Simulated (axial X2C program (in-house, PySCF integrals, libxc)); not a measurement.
# IS: bond curves with and without spin–orbit coupling, part 2 of 2

Computed with an in-house X2C program for linear molecules on PySCF integrals; all-electron X2C, I dyall-cv3z, S dyall-av3z. The steps go on from the part before.

### Step 9. PBE0, 2c

State followed: Ω = 3/2 (excess of +ω over −ω: ω = 3/2). The scan is laid around 2.306 Å, a first estimate of the minimum, and this SCF restarts from the orbitals of the search.

Output at 2.306 Å:

```text
two-component X2C + atomic mean field  PBE0
basis functions 186  fitting functions 946  grid points 5081
iter        total energy     max residual
   1      -7509.705457003     6.93e+00
   2      -7511.281152677     1.56e+00
   3      -7511.378916108     2.58e-01
   4      -7511.442925579     1.67e-01
   5      -7511.453134046     5.58e-02
   6      -7511.457081635     4.05e-02
   7      -7511.458774309     2.11e-02
   8      -7511.459128026     9.21e-03
   9      -7511.459152318     1.92e-03
  10      -7511.459158465     1.04e-03
  11      -7511.459161287     5.01e-04
  12      -7511.459161600     4.41e-04
  13      -7511.459161628     9.61e-05
  14      -7511.459161638     7.07e-05
  15      -7511.459161643     2.65e-05
  16      -7511.459161644     1.69e-05
converged
one-electron -10683.69004969  Coulomb 3190.46507747  exact exchange -51.32393345  xc functional -157.11990691  nuclear repulsion 194.59769075  atomic mean-field constant -4.38803982
```

Along the bond, energies from the lowest point:

| R (Å) | E (eV) | μ (D) | HOMO (eV) | LUMO (eV) | iterations |
| --- | --- | --- | --- | --- | --- |
| 2.006 | 1.1337 | -1.55 | -6.20 | -3.94 | 23 |
| 2.099 | 0.4578 | -1.56 | -6.39 | -4.12 | 23 |
| 2.168 | 0.1768 | -1.53 | -6.52 | -4.24 | 24 |
| 2.237 | 0.0359 | -1.48 | -6.65 | -4.35 | 21 |
| 2.306 | 0.0000 | -1.41 | -6.76 | -4.46 | 16 |
| 2.387 | 0.0546 | -1.30 | -6.89 | -4.57 | 23 |
| 2.467 | 0.1817 | -1.18 | -7.02 | -4.66 | 21 |
| 2.571 | 0.4130 | -1.02 | -7.16 | -4.77 | 24 |
| 2.698 | 0.7498 | -0.82 | -7.30 | -4.86 | 25 |
| 2.882 | 1.2589 | -0.59 | -7.45 | -4.91 | 31 |

Dipoles are positive if S is the positive end.

Outer spinors at the reference distance:

| ω | occupied | ε (eV) | atomic character | λ mixture |
| --- | --- | --- | --- | --- |
| 1/2 | yes | -21.90 | 42% S s, 41% I s, 7% S p | 100% σ |
| -1/2 | yes | -21.47 | 46% I s, 35% S s, 8% S p | 100% σ |
| 1/2 | yes | -18.26 | 44% S s, 36% I s, 8% I p | 100% σ |
| -1/2 | yes | -17.50 | 50% S s, 30% I s, 10% I p | 100% σ |
| 1/2 | yes | -10.86 | 47% I p, 42% S p, 6% S s | 94% σ, 6% π |
| -1/2 | yes | -10.66 | 49% I p, 39% S p, 7% S s | 84% σ, 16% π |
| -1/2 | yes | -9.85 | 52% I p, 42% S p, 3% S d | 85% π, 15% σ |
| 3/2 | yes | -9.56 | 49% S p, 46% I p, 3% S d | 100% π |
| 1/2 | yes | -9.51 | 62% I p, 32% S p, 4% S d | 94% π, 6% σ |
| -3/2 | yes | -8.67 | 64% I p, 28% S p, 5% S d | 100% π |
| -1/2 | yes | -7.47 | 60% S p, 32% I p, 4% I d | 99% π, 1% σ |
| 3/2 | yes | -7.13 | 48% S p, 43% I p, 4% S d | 100% π |
| 1/2 | yes | -6.76 | 68% S p, 25% I p, 4% I d | 99% π, 1% σ |
| -3/2 | no | -4.46 | 67% S p, 25% I p, 5% I d | 100% π |
| 1/2 | no | -2.35 | 33% I p, 33% S p, 15% I d | 99% σ, 1% π |
| -1/2 | no | -2.12 | 34% S p, 32% I p, 15% I d | 100% σ |
| 1/2 | no | 0.51 | 68% S s, 13% S p, 7% S d | 100% σ |

PBE0 fields in the half plane through the axis: z from -2.4 to 4.5 Å across, distance from the axis 0.15 to 2.25 Å upwards; I lies at z = 0 and S at z = 2.306 Å; the ELF is damped to zero where the density is low.

log10 density (e/bohr³). Ten even steps from ' ' (-4.55 ) to '@' (1.84 ):
```
    ....::::::::::::::::::::::::::::::....      
  ....::::::----------::::::::----::::::....    
  ..::::------======--------------------::::..  
....::----============================----::....
..::::--====++++++++++========++++++====--::::..
..::----==++++******++++++++++++++++++==----::..
..::--====++**######**++++++++******++====--::..
..::--====++**%%@@%%**++++++**%%%%**++++==--::..
```

ELF. Ten even steps from ' ' (0.00 ) to '@' (0.90 ):
```
        ..::--====::..        ........          
      ..--++**####++--..    ..--====--::        
    ..::++##%%%%%%##++::  ..--++####**==::      
    ..==**%%@@@@@@%%##--::--++%%@@@@%%**--..    
    ::==##%%@@%%######++--++##@@@@@@@@##++::    
    ::++####++--::::==**++**%%%%@@@@@@%%++::    
    ::++**++::**%%**::==####++  ..--@@%%++::    
    ::==**====**%%**==--####  @@@@..**%%++::    
```

Re = 2.300 Å, ωe = 420 cm⁻¹, ωexe = 1.38 cm⁻¹, Be = 0.1248 cm⁻¹, De = 2.31 eV, μ = -1.42 D.

### Step 10. HF, 2c

The SCF at the reference distance of 2.306 Å:

```text
two-component X2C + atomic mean field  HF
basis functions 186  fitting functions 946  grid points 5081
iter        total energy     max residual
   1      -7508.311055073     4.10e-01
   2      -7508.336823041     1.11e-02
   3      -7508.338870996     2.48e-02
   4      -7508.339958566     1.47e-02
   5      -7508.340397051     2.95e-03
   6      -7508.340527040     3.71e-03
   7      -7508.340547274     1.25e-03
   8      -7508.340550409     1.70e-04
   9      -7508.340551158     3.22e-04
  10      -7508.340551491     9.39e-05
  11      -7508.340551687     7.72e-05
  12      -7508.340551788     9.15e-05
  13      -7508.340551818     3.34e-05
  14      -7508.340551825     9.76e-06
  15      -7508.340551827     9.66e-06
  16      -7508.340551828     4.66e-06
  17      -7508.340551828     1.85e-06
converged
one-electron -10682.59496863  Coulomb 3189.42633787  exact exchange -205.38157200  xc functional 0.00000000  nuclear repulsion 194.59769075  atomic mean-field constant -4.38803982
```

Re = 2.337 Å, ωe = 395 cm⁻¹, Be = 0.1208 cm⁻¹, De = 0.379 eV, μ = -0.59 D.

### Step 11. LDA, 2c

Output at 2.306 Å:

```text
two-component X2C + atomic mean field  LDA
basis functions 186  fitting functions 946  grid points 5081
iter        total energy     max residual
   1      -7504.083503190     1.40e+00
   2      -7504.101877151     1.80e-02
   3      -7504.102028696     2.08e-02
   4      -7504.102070487     1.39e-02
   5      -7504.102075071     2.94e-03
   6      -7504.102080026     2.26e-03
   7      -7504.102080275     7.70e-04
   8      -7504.102080490     2.25e-04
   9      -7504.102080494     8.46e-05
  10      -7504.102080494     4.07e-06
converged
one-electron -10683.02288467  Coulomb 3189.66389364  exact exchange 0.00000000  xc functional -200.95274040  nuclear repulsion 194.59769075  atomic mean-field constant -4.38803982
```

Re = 2.297 Å, ωe = 417 cm⁻¹, ωexe = 1.34 cm⁻¹, Be = 0.1251 cm⁻¹, De = 3.27 eV, μ = -1.61 D.

### Step 12. MP2 and beyond, 2c

Correlated methods: 13 electrons correlated (frozen shells, counted by type: I 4 s, 3 p, 2 d; S 2 s, 1 p), 245 virtual spinors in MP2, 90 natural virtuals in coupled cluster.

Output of the correlated part at 2.306 Å:

```text
correlated 13  virtual 245  natural virtual 90  E(MP2) -0.297582476  MP2 remainder -0.012220741
iter   CCSD correlation   residual
   1     -0.306816673   1.26e-01
   2     -0.315922113   4.87e-02
   3     -0.317813901   2.49e-02
   4     -0.318220173   1.47e-02
   5     -0.318528731   7.57e-03
   6     -0.318569662   2.62e-03
   7     -0.318581898   7.64e-04
   8     -0.318585201   2.55e-04
   9     -0.318582650   1.03e-04
  10     -0.318583289   5.21e-05
  11     -0.318583012   2.73e-05
  12     -0.318583374   1.43e-05
  13     -0.318583314   7.18e-06
  14     -0.318583340   3.67e-06
  15     -0.318583354   1.75e-06
(T) -0.015063424  T1 0.0406  D1 0.1377  max T2 0.072
```

MP2: No constants are quoted: the points don't follow one smooth fit.

CCSD: Re = 2.327 Å, ωe = 393 cm⁻¹, Be = 0.1219 cm⁻¹, De = 1.81 eV. T1 at Re = 0.029 (Lee–Taylor, the printed value over √2).

CCSD(T): Re = 2.329 Å, ωe = 391 cm⁻¹, Be = 0.1217 cm⁻¹, De = 1.97 eV. T1 at Re = 0.029 (Lee–Taylor, the printed value over √2).

### Step 13. A higher determinant, 2c

State: Ω = 1/2 (excess of +ω over −ω: ω = 1/2).

Output at the reference distance:

```text
two-component X2C + atomic mean field  PBE0
basis functions 186  fitting functions 946  grid points 5081
iter        total energy     max residual
   1      -7509.695226988     7.59e+00
   2      -7511.272017730     2.03e+00
   3      -7511.392997341     2.05e-01
   4      -7511.439571988     1.78e-01
   5      -7511.449317063     4.18e-02
   6      -7511.450343974     3.01e-02
   7      -7511.451074983     9.67e-03
   8      -7511.451180831     1.18e-02
   9      -7511.451200715     1.30e-03
  10      -7511.451205347     1.43e-03
  11      -7511.451206652     1.84e-04
  12      -7511.451206732     2.80e-04
  13      -7511.451206752     4.44e-05
  14      -7511.451206757     6.32e-05
  15      -7511.451206757     6.34e-06
converged
one-electron -10683.77643478  Coulomb 3190.56061003  exact exchange -51.32522372  xc functional -157.11980921  nuclear repulsion 194.59769075  atomic mean-field constant -4.38803982
```

| R (Å) | E above the lowest PBE0 point (eV) |
| --- | --- |
| 2.006 | 1.412 |
| 2.099 | 0.719 |
| 2.168 | 0.424 |
| 2.237 | 0.268 |
| 2.306 | 0.216 |
| 2.387 | 0.252 |
| 2.467 | 0.361 |
| 2.571 | 0.568 |
| 2.698 | 0.879 |

Re = 2.314 Å, ωe = 405 cm⁻¹, ωexe = 1.39 cm⁻¹, Be = 0.1232 cm⁻¹, μ = -1.02 D. Te = 0.22 eV.

### Step 14. The 2c curves together

Energy (eV) of the followed determinant, 2c, from each level's lowest point:

```csv
R (Å),PBE0,HF,MP2,CCSD,CCSD(T),LDA
2.006,1.134,1.322,1.138,n/a,n/a,1.094
2.099,0.458,0.587,0.456,0.550,0.558,0.438
2.168,0.177,0.263,0.177,0.236,0.242,0.167
2.237,0.036,0.078,0.037,0.065,0.068,0.032
2.306,0.000,0.000,0.000,0.000,0.000,0.000
2.387,0.055,0.008,0.048,0.020,0.018,0.057
2.467,0.182,0.092,0.176,0.115,0.109,0.185
2.571,0.413,0.247,0.514,0.319,0.310,0.416
2.698,0.750,0.392,1.004,n/a,n/a,0.754
2.882,1.259,0.491,1.451,n/a,n/a,1.276
```

Time for the job: 3 min (1 thread of INTEL XEON PLATINUM 8581C at 2.30GHz (Emerald Rapids), shared host); peak memory 0.84 GiB.

### Step 15. Results

The summary covers parts 1 to 2.

Lowest determinant that the search found at its distance, spin-free: M_S = 1/2, Λ = 1 (beyond closed shells: π+α, π+β, π-α).

Lowest determinant that the search found at its distance, 2c: Ω = 3/2 (excess of +ω over −ω: ω = 3/2).

```csv
Hamiltonian,level,Re (Å),ωe (cm⁻¹),De (eV),μ (D)
spin-free,PBE0,2.301,419,2.44,-1.17
spin-free,HF,2.339,400,0.599,-0.43
spin-free,CCSD,2.331,392,2.00,n/a
spin-free,CCSD(T),2.333,390,2.16,n/a
spin-free,LDA,2.296,419,3.44,-1.37
2c,PBE0,2.300,420,2.31,-1.42
2c,HF,2.337,395,0.379,-0.59
2c,CCSD,2.327,393,1.81,n/a
2c,CCSD(T),2.329,391,1.97,n/a
2c,LDA,2.297,417,3.27,-1.61
```

Dipoles are positive if S is the positive end. No constants: spin-free MP2 (the points don't follow one smooth fit); 2c MP2 (the points don't follow one smooth fit).

Time per point (s) on 1 thread of INTEL XEON PLATINUM 8581C at 2.30GHz (Emerald Rapids), shared host (2c runs; CCSD comes with the CCSD(T) run); the times are rough: PBE0 1.3, HF 0.88, CCSD(T) 8.1, LDA 0.4.

**Reading.** At CCSD(T), going from spin-free to two-component changes Re by -4 mÅ, ωe by +0.3 %; the spin-free picture holds up (part of it comes from the scalar share of the two-electron terms). De moves by -0.19 eV; both De rest on single-determinant atoms, which can miss part of an open shell's spin–orbit lowering.

De refers to I + S, each in the lowest determinant found, which need not be this curve's own limit. The state is a single determinant with fixed occupations, the lowest that a limited PBE0 search found. De is counted from the lowest determinant-based energies of the atoms at the same level, without counterpoise correction. Density functionals use the spin component along the axis (collinear). CCSD and (T) use frozen natural virtuals with an MP2 correction for the truncation. The spin-free determinant is spin-contaminated at some levels. T1 at Re is 0.029 (Lee–Taylor), above the customary mark of 0.02.
